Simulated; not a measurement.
**AcAs: finding the volume of zero pressure**


Method: DFT PBE, scalar-relativistic, plane waves, PAW.

**1. The starting structure**

The structure is cubic, space group F-43m (No. 216). Conventional cell: a = 7.425 Å, b = 7.425 Å, c = 7.425 Å, α = 90.00°, β = 90.00°, γ = 90.00°. Around Ac (site symmetry -43m) lie 4 As at 3.21 Å. As (site symmetry -43m) is surrounded by 4 Ac at 3.21 Å.

As a file:

```cif
data_structure
_symmetry_space_group_name_H-M 'P 1'
_symmetry_Int_Tables_number 1
_cell_length_a 5.2500
_cell_length_b 5.2500
_cell_length_c 5.2500
_cell_angle_alpha 60.000
_cell_angle_beta 60.000
_cell_angle_gamma 60.000
_cell_volume 102.32
loop_
_atom_site_label
_atom_site_type_symbol
_atom_site_fract_x
_atom_site_fract_y
_atom_site_fract_z
_atom_site_occupancy
Ac1 Ac 0.00000 0.00000 0.00000 1
As1 As 0.25000 0.25000 0.25000 1
```

**2. Coarse mesh, 51.16 Å³/atom**

The input, input.yaml:

```yaml
crystal:
  lattice:
    - [0.0, 3.7123115573, 3.7123115573]
    - [3.7123115573, 0.0, 3.7123115573]
    - [3.7123115573, 3.7123115573, 0.0]
  atoms:
    - { symbol: Ac, position: [0.0, 0.0, 0.0] }
    - { symbol: As, position: [0.25, 0.25, 0.25] }
basis:
  ecutwfc: 600
  ecutrho_ratio: 5
kpoints:
  mp_grid: { grid: [4, 4, 4] }
hamiltonian:
  xc: pbe
scf:
  occupations: { method: gaussian, width: 0.1 }
output:
  forces: true
  stress: true
  eigenvalues: true
```

Started as:

```sh
$ dft run input.yaml --threads 2 --pin off --max-ram 4096MiB --backend cpu --events-out ev --progress --plain --runs-dir out
```

The program printed, cut to the lines that bear on the results:

```text
Warning: RAYON_NUM_THREADS=2 ignored (pool sized by the plan → 2); use --threads N
[...]
Pseudopotentials: kind: paw
Pseudopotential: Ac, paw, valence charge 21, recommended cutoff 590 eV (normal), Ac.paw
Pseudopotential: As, paw, valence charge 15, recommended cutoff 420 eV (normal), As.paw
Functional definition: PBE
[...]
Crystal: 2 atoms, lattice volume = 102.321 Å³
Basis set: ecut = 600 eV, 3479 PW (Γ), exchange–correlation on 96×96×96 points (8 copies of the dense FFT grid, shifted against one another)
Bands: 22, of which v1, the nominal top of the filled ones, is band 18 counted from 1 (17 counted from 0)
Symmetry: 24 space group operations
Space group: F-43m (ITA 216), of the structure as read, at distance tolerance 4.7e-5 Å
k-points: 8 of 64 (time reversal used)
[...]
SCF iter   1: F=—  HF=-20893.229208 eV  |F-HF|=—  |Δ(HF+E_count)|=         —  Δρ=3.55e-2  dr2=1.87e0  ethr=3.10e-3  ⟨swp⟩=10.0  Hψ=1094  notcnv=0
[...]
SCF iter   7: F=-20892.569694 eV  HF=-20892.569694 eV  |F-HF|=2.54e-8  |Δ(HF+E_count)|=   5.72e-6  Δρ=1.05e-5  dr2=8.66e-8  ethr=2.78e-10  ⟨swp⟩=10.0  Hψ=1350  notcnv=0
[...]
SCF converged after 7 iterations
Free energy (F): -20892.569694 eV
[...]
E sigma→0 (E₀):  -20892.569694 eV
Fermi energy:    6.159888 eV
[...]
--- Forces (eV/Å), atoms counted from 1 ---
  atom   1  Ac     0.00000000    -0.00000000    -0.00000000
  atom   2  As    -0.00000000     0.00000000     0.00000000
[...]
--- Stress (GPa, compression-positive) ---
       -4.350945       0.000000      -0.000000
        0.000000      -4.350945       0.000000
       -0.000000       0.000000      -4.350945
  P = ⅓ Tr σ = -4.3509 GPa (-43.509 kbar)
--- Band table (eV; the first three rows and the last of 8) ---
  k-point 0: bands = ["-68.8148", "-68.8148", "-68.8045", "-68.8045", "-68.8045", "-29.4969", "-27.7708", "-27.7708", "-27.7708", "-27.7669", "-27.7669", "-9.1024", "-9.1024", "-9.1024", "-3.0970", "4.8271", "4.8271", "4.8271", "6.6294", "8.6676", "8.6676", "10.0963"]
[...]
```

It took 2.8 s on 2 threads of Arm Neoverse V1, shared host; peak memory 0.51 GiB.

**3. Coarse mesh, 49.68 Å³/atom**

input.yaml, as its differences from that of step 2:

```diff
@@ -2,5 +2,5 @@
   lattice:
-    - [0.0, 3.7123115573, 3.7123115573]
-    - [3.7123115573, 0.0, 3.7123115573]
-    - [3.7123115573, 3.7123115573, 0.0]
+    - [0.0, 3.6760653383, 3.6760653383]
+    - [3.6760653383, 0.0, 3.6760653383]
+    - [3.6760653383, 3.6760653383, 0.0]
   atoms:
```

Started as:

```sh
$ dft run input.yaml --threads 2 --pin off --max-ram 4096MiB --backend cpu --events-out ev --progress --plain --runs-dir out
```

The program printed, cut to the lines that bear on the results:

```text
[...]
SCF converged after 7 iterations
Free energy (F): -20892.644812 eV
[...]
E sigma→0 (E₀):  -20892.644812 eV
Fermi energy:    6.450792 eV
[...]
--- Forces (eV/Å), atoms counted from 1 ---
  atom   1  Ac     0.00000000    -0.00000000    -0.00000000
  atom   2  As    -0.00000000     0.00000000    -0.00000000
[...]
--- Stress (GPa, compression-positive) ---
       -3.741377       0.000000      -0.000000
        0.000000      -3.741377       0.000000
       -0.000000       0.000000      -3.741377
  P = ⅓ Tr σ = -3.7414 GPa (-37.414 kbar)
--- Band table (eV; the first three rows and the last of 8) ---
  k-point 0: bands = ["-68.4304", "-68.4304", "-68.4201", "-68.4201", "-68.4201", "-29.1255", "-27.4903", "-27.4903", "-27.4903", "-27.4860", "-27.4860", "-8.7453", "-8.7453", "-8.7453", "-2.8789", "5.0526", "5.0526", "5.0526", "6.9355", "8.9855", "8.9855", "10.4217"]
[...]
```

Wall time 2.2 s (2 threads of Arm Neoverse V1, shared host); peak memory 0.5 GiB.

**4. Coarse mesh, 47.19 Å³/atom**

input.yaml, as its differences from that of step 3:

```diff
@@ -2,5 +2,5 @@
   lattice:
-    - [0.0, 3.6760653383, 3.6760653383]
-    - [3.6760653383, 0.0, 3.6760653383]
-    - [3.6760653383, 3.6760653383, 0.0]
+    - [0.0, 3.6137471071, 3.6137471071]
+    - [3.6137471071, 0.0, 3.6137471071]
+    - [3.6137471071, 3.6137471071, 0.0]
   atoms:
```

Started as:

```sh
$ dft run input.yaml --threads 2 --pin off --max-ram 4096MiB --backend cpu --events-out ev --progress --plain --runs-dir out
```

The program printed, cut to the lines that bear on the results:

```text
[...]
SCF converged after 7 iterations
Free energy (F): -20892.741847 eV
[...]
E sigma→0 (E₀):  -20892.741847 eV
Fermi energy:    6.977203 eV
[...]
--- Forces (eV/Å), atoms counted from 1 ---
  atom   1  Ac     0.00000000    -0.00000000    -0.00000000
  atom   2  As    -0.00000000     0.00000000    -0.00000000
[...]
--- Stress (GPa, compression-positive) ---
       -2.457041       0.000000      -0.000000
        0.000000      -2.457041       0.000000
       -0.000000       0.000000      -2.457041
  P = ⅓ Tr σ = -2.4570 GPa (-24.570 kbar)
--- Band table (eV; the first three rows and the last of 8) ---
  k-point 0: bands = ["-67.7408", "-67.7408", "-67.7307", "-67.7307", "-67.7307", "-28.4609", "-26.9869", "-26.9869", "-26.9869", "-26.9819", "-26.9819", "-8.1069", "-8.1069", "-8.1069", "-2.4852", "5.4607", "5.4607", "5.4607", "7.4852", "9.5559", "9.5559", "11.0026"]
[...]
```

Wall time 2 s (2 threads of Arm Neoverse V1, shared host); peak memory 0.49 GiB.

**5. Coarse mesh, 44.83 Å³/atom**

input.yaml, as its differences from that of step 4:

```diff
@@ -2,5 +2,5 @@
   lattice:
-    - [0.0, 3.6137471071, 3.6137471071]
-    - [3.6137471071, 0.0, 3.6137471071]
-    - [3.6137471071, 3.6137471071, 0.0]
+    - [0.0, 3.5524853212, 3.5524853212]
+    - [3.5524853212, 0.0, 3.5524853212]
+    - [3.5524853212, 3.5524853212, 0.0]
   atoms:
```

Started as:

```sh
$ dft run input.yaml --threads 2 --pin off --max-ram 4096MiB --backend cpu --events-out ev --progress --plain --runs-dir out
```

The program printed, cut to the lines that bear on the results:

```text
[...]
SCF converged after 7 iterations
Free energy (F): -20892.791663 eV
[...]
E sigma→0 (E₀):  -20892.791663 eV
Fermi energy:    7.529067 eV
[...]
--- Forces (eV/Å), atoms counted from 1 ---
  atom   1  Ac     0.00000000     0.00000000    -0.00000000
  atom   2  As    -0.00000000     0.00000000     0.00000000
[...]
--- Stress (GPa, compression-positive) ---
       -0.854488       0.000000      -0.000000
       -0.000000      -0.854488       0.000000
       -0.000000       0.000000      -0.854488
  P = ⅓ Tr σ = -0.8545 GPa (-8.545 kbar)
--- Band table (eV; the first three rows and the last of 8) ---
  k-point 0: bands = ["-67.0260", "-67.0260", "-67.0161", "-67.0161", "-67.0161", "-27.7742", "-26.4651", "-26.4651", "-26.4651", "-26.4592", "-26.4592", "-7.4479", "-7.4479", "-7.4479", "-2.0730", "5.8889", "5.8889", "5.8889", "8.0561", "10.1481", "10.1481", "11.6017"]
[...]
```

Wall time 1.9 s (2 threads of Arm Neoverse V1, shared host); peak memory 0.47 GiB.

**6. Coarse mesh, 43.81 Å³/atom**

input.yaml, as its differences from that of step 5:

```diff
@@ -2,5 +2,5 @@
   lattice:
-    - [0.0, 3.5524853212, 3.5524853212]
-    - [3.5524853212, 0.0, 3.5524853212]
-    - [3.5524853212, 3.5524853212, 0.0]
+    - [0.0, 3.5251520448, 3.5251520448]
+    - [3.5251520448, 0.0, 3.5251520448]
+    - [3.5251520448, 3.5251520448, 0.0]
   atoms:
```

Started as:

```sh
$ dft run input.yaml --threads 2 --pin off --max-ram 4096MiB --backend cpu --events-out ev --progress --plain --runs-dir out
```

The program printed, cut to the lines that bear on the results:

```text
[...]
SCF converged after 7 iterations
Free energy (F): -20892.797335 eV
[...]
E sigma→0 (E₀):  -20892.797335 eV
Fermi energy:    7.786964 eV
[...]
--- Forces (eV/Å), atoms counted from 1 ---
  atom   1  Ac     0.00000000     0.00000000     0.00000000
  atom   2  As    -0.00000000     0.00000000     0.00000000
[...]
--- Stress (GPa, compression-positive) ---
       -0.014151      -0.000000      -0.000000
        0.000000      -0.014151       0.000000
       -0.000000       0.000000      -0.014151
  P = ⅓ Tr σ = -0.0142 GPa (-0.142 kbar)
--- Band table (eV; the first three rows and the last of 8) ---
  k-point 0: bands = ["-66.6948", "-66.6948", "-66.6850", "-66.6850", "-66.6850", "-27.4568", "-26.2232", "-26.2232", "-26.2232", "-26.2169", "-26.2169", "-7.1432", "-7.1432", "-7.1432", "-1.8802", "6.0893", "6.0893", "6.0893", "8.3211", "10.4230", "10.4230", "11.8786"]
[...]
```

It took 1.8 s on 2 threads of Arm Neoverse V1, shared host; peak memory 0.47 GiB.

**7. Fine mesh, 43.81 Å³/atom**

input.yaml, as its differences from that of step 6:

```diff
@@ -12,3 +12,3 @@
 kpoints:
-  mp_grid: { grid: [4, 4, 4] }
+  mp_grid: { grid: [8, 8, 8] }
 hamiltonian:
@@ -16,3 +16,3 @@
 scf:
-  occupations: { method: gaussian, width: 0.1 }
+  occupations: { method: gaussian, width: 0.02 }
 output:
@@ -21 +21,7 @@
   eigenvalues: true
+checkpoint:
+  read: start.run
+  write: ck
+  compress: false
+  write_wavefunctions: false
+  write_every: 100000
```

Started as:

```sh
$ dft run input.yaml --threads 2 --pin off --max-ram 4096MiB --backend cpu --events-out ev --progress --plain --runs-dir out
```

The program printed, cut to the lines that bear on the results:

```text
[...]
SCF converged after 4 iterations
Free energy (F): -20892.795877 eV
[...]
E sigma→0 (E₀):  -20892.795877 eV
Fermi energy:    7.778573 eV
[...]
--- Forces (eV/Å), atoms counted from 1 ---
  atom   1  Ac     0.00000000     0.00000000     0.00000000
  atom   2  As    -0.00000000    -0.00000000     0.00000000
[...]
--- Stress (GPa, compression-positive) ---
        0.024751       0.000000      -0.000000
        0.000000       0.024751       0.000000
       -0.000000       0.000000       0.024751
  P = ⅓ Tr σ = 0.0248 GPa (0.248 kbar)
--- Band table (eV; the first three rows and the last of 29) ---
  k-point 0: bands = ["-66.6954", "-66.6954", "-66.6857", "-66.6857", "-66.6857", "-27.4584", "-26.2208", "-26.2208", "-26.2208", "-26.2145", "-26.2145", "-7.1448", "-7.1448", "-7.1448", "-1.8791", "6.0896", "6.0896", "6.0896", "8.3212", "10.4222", "10.4222", "11.8779"]
[...]
```

Wall time 4.3 s (2 threads of Arm Neoverse V1, shared host); peak memory 0.51 GiB.

start.run is the saved state of the run that this one goes on from.

**8. Fine mesh, 43.98 Å³/atom**

The input, input.yaml:

```yaml
crystal:
  lattice:
    - [0.0, 3.5298459945, 3.5298459945]
    - [3.5298459945, 0.0, 3.5298459945]
    - [3.5298459945, 3.5298459945, 0.0]
  atoms:
    - { symbol: Ac, position: [0.0, 0.0, 0.0] }
    - { symbol: As, position: [0.25, 0.25, 0.25] }
basis:
  ecutwfc: 600
  ecutrho_ratio: 5
kpoints:
  mp_grid: { grid: [8, 8, 8] }
hamiltonian:
  xc: pbe
scf:
  occupations: { method: gaussian, width: 0.02 }
output:
  forces: true
  stress: true
  eigenvalues: true
```

Started as:

```sh
$ dft run input.yaml --threads 2 --pin off --max-ram 4096MiB --backend cpu --events-out ev --progress --plain --runs-dir out
```

The program printed, cut to the lines that bear on the results:

```text
[...]
SCF converged after 7 iterations
Free energy (F): -20892.795765 eV
[...]
E sigma→0 (E₀):  -20892.795765 eV
Fermi energy:    7.733547 eV
[...]
--- Forces (eV/Å), atoms counted from 1 ---
  atom   1  Ac     0.00000000     0.00000000    -0.00000000
  atom   2  As    -0.00000000     0.00000000    -0.00000000
[...]
--- Stress (GPa, compression-positive) ---
       -0.126443       0.000000      -0.000000
        0.000000      -0.126443       0.000000
       -0.000000       0.000000      -0.126443
  P = ⅓ Tr σ = -0.1264 GPa (-1.264 kbar)
--- Band table (eV; the first three rows and the last of 29) ---
  k-point 0: bands = ["-66.7531", "-66.7531", "-66.7433", "-66.7433", "-66.7433", "-27.5135", "-26.2633", "-26.2633", "-26.2633", "-26.2570", "-26.2570", "-7.1977", "-7.1977", "-7.1977", "-1.9128", "6.0547", "6.0547", "6.0547", "8.2749", "10.3744", "10.3744", "11.8298"]
[...]
```

It took 5.3 s on 2 threads of Arm Neoverse V1, shared host; peak memory 0.51 GiB.

**9. Fine mesh, 43.83 Å³/atom**

input.yaml, as its differences from that of step 8:

```diff
@@ -2,5 +2,5 @@
   lattice:
-    - [0.0, 3.5298459945, 3.5298459945]
-    - [3.5298459945, 0.0, 3.5298459945]
-    - [3.5298459945, 3.5298459945, 0.0]
+    - [0.0, 3.5259142789, 3.5259142789]
+    - [3.5259142789, 0.0, 3.5259142789]
+    - [3.5259142789, 3.5259142789, 0.0]
   atoms:
```

Started as:

```sh
$ dft run input.yaml --threads 2 --pin off --max-ram 4096MiB --backend cpu --events-out ev --progress --plain --runs-dir out
```

The program printed, cut to the lines that bear on the results:

```text
Warning: RAYON_NUM_THREADS=2 ignored (pool sized by the plan → 2); use --threads N
[...]
[... 4 set-up lines as earlier in the session ...]
[...]
Crystal: 2 atoms, lattice volume = 87.669 Å³
Basis set: ecut = 600 eV, 2891 PW (Γ), exchange–correlation on 90×90×90 points (8 copies of the dense FFT grid, shifted against one another)
Bands: 22, of which v1, the nominal top of the filled ones, is band 18 counted from 1 (17 counted from 0)
[... 1 set-up line as earlier in the session ...]
Space group: F-43m (ITA 216), of the structure as read, at distance tolerance 4.4e-5 Å
k-points: 29 of 512 (time reversal used)
[...]
SCF iter   1: F=—  HF=-20893.498253 eV  |F-HF|=—  |Δ(HF+E_count)|=         —  Δρ=3.89e-2  dr2=1.89e0  ethr=3.10e-3  ⟨swp⟩=10.9  Hψ=4152  notcnv=0
[...]
SCF iter   7: F=-20892.795882 eV  HF=-20892.795882 eV  |F-HF|=5.05e-8  |Δ(HF+E_count)|=   2.86e-6  Δρ=9.64e-6  dr2=4.66e-8  ethr=2.78e-10  ⟨swp⟩=8.6  Hψ=4459  notcnv=0
[...]
SCF converged after 7 iterations
Free energy (F): -20892.795882 eV
[...]
E sigma→0 (E₀):  -20892.795882 eV
Fermi energy:    7.771097 eV
[...]
--- Forces (eV/Å), atoms counted from 1 ---
  atom   1  Ac     0.00000000    -0.00000000     0.00000000
  atom   2  As    -0.00000000     0.00000000    -0.00000000
[...]
--- Stress (GPa, compression-positive) ---
        0.000298       0.000000      -0.000000
        0.000000       0.000298       0.000000
       -0.000000       0.000000       0.000298
  P = ⅓ Tr σ = 0.0003 GPa (0.003 kbar)
--- Band table (eV; the first three rows and the last of 29) ---
  k-point 0: bands = ["-66.7049", "-66.7049", "-66.6952", "-66.6952", "-66.6952", "-27.4674", "-26.2280", "-26.2280", "-26.2280", "-26.2217", "-26.2217", "-7.1535", "-7.1535", "-7.1535", "-1.8847", "6.0839", "6.0839", "6.0839", "8.3134", "10.4144", "10.4144", "11.8699"]
[...]
```

Wall time 5.3 s (2 threads of Arm Neoverse V1, shared host); peak memory 0.51 GiB.

**10. Pressure against volume**

```
 mesh  volume (Å³/atom)  pressure (GPa)  gap on the mesh
4×4×4            51.160           -4.35          0.96 eV
4×4×4            49.676           -3.74          0.99 eV
4×4×4            47.193           -2.46          1.03 eV
4×4×4            44.833           -0.85          1.07 eV
4×4×4            43.806           -0.01          1.09 eV
8×8×8            43.806            0.02          1.09 eV
8×8×8            43.981           -0.13          1.08 eV
8×8×8            43.834            0.00          1.09 eV
```

**11. Outcome**

```
                   quantity                                                                      value
relaxed cell (conventional)  a = 7.052 Å, b = 7.052 Å, c = 7.052 Å, α = 90.00°, β = 90.00°, γ = 90.00°
                     volume                                                              43.83 Å³/atom
              pressure left                                                                   0.00 GPa
            gap on the mesh                                                                    1.09 eV
```

What this shows: 8 runs bring the pressure to 0.00 GPa, at 86 % of the first volume. These runs have no spin-orbit coupling; with Ac it would split and shift bands.

The gaps are Kohn-Sham values of a semilocal functional, not quasiparticle or optical gaps. Such gaps usually fall short of the measured ones.
